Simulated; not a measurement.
# LaP2Ru2 (ThCr2Si2 type): the cost of one run

Method: DFT PBE, scalar-relativistic, plane waves, PAW.

## Step 1: The starting structure

It takes space group I4/mmm (No. 139, tetragonal). Conventional cell: a = 4.031 Å, b = 4.031 Å, c = 10.675 Å, α = 90.00°, β = 90.00°, γ = 90.00°. La (site symmetry 4/mmm) has 8 P at 3.22 Å and 8 Ru at 3.34 Å as nearest neighbours. Around Ru (site symmetry -4m2) lie 4 P at 2.33 Å. 

Coordinates:

```
CELL_PARAMETERS angstrom
-2.01550 2.01550 5.33750
2.01550 -2.01550 5.33750
2.01550 2.01550 -5.33750
ATOMIC_POSITIONS crystal
La 0.00000 0.00000 0.00000
Ru 0.75000 0.25000 0.50000
Ru 0.25000 0.75000 0.50000
P 0.36000 0.36000 0.00000
P 0.64000 0.64000 0.00000
```

## Step 2: Cell and atoms relaxed at 0 GPa

Contents of input.yaml:

```yaml
crystal:
  lattice:
    - [-2.0155, 2.0155, 5.3375]
    - [2.0155, -2.0155, 5.3375]
    - [2.0155, 2.0155, -5.3375]
  atoms:
    - { symbol: La, position: [0.0, 0.0, 0.0] }
    - { symbol: Ru, position: [0.75, 0.25, 0.5] }
    - { symbol: Ru, position: [0.25, 0.75, 0.5] }
    - { symbol: P, position: [0.36, 0.36, 0.0] }
    - { symbol: P, position: [0.64, 0.64, 0.0] }
scf:
  occupations: { method: gaussian, width: 0.03 }
output:
  forces: true
  stress: true
  eigenvalues: true
  write_density: true
  write_potential: true
  elf: true
  volumetric_format: npy
hamiltonian:
  xc: pbe
basis:
  ecutwfc: 420
kpoints:
  mp_grid: { grid: [14, 14, 14] }
relax:
  f_tol: 0.003
  max_steps: 60
  cell: { stress_tol: 0.015, p_target: 0 }
```

The run is started by

```bash
$ dft run input.yaml --threads 2 --pin off --max-ram 6144MiB --backend cpu --events-out ev --progress --plain --runs-dir out
```

**Question.** How long does this run take on 2 threads of Intel Xeon Gold 6455B (Sapphire Rapids), shared host, and how much memory does it need?

About 88 s, with a peak of 0.88 GiB.
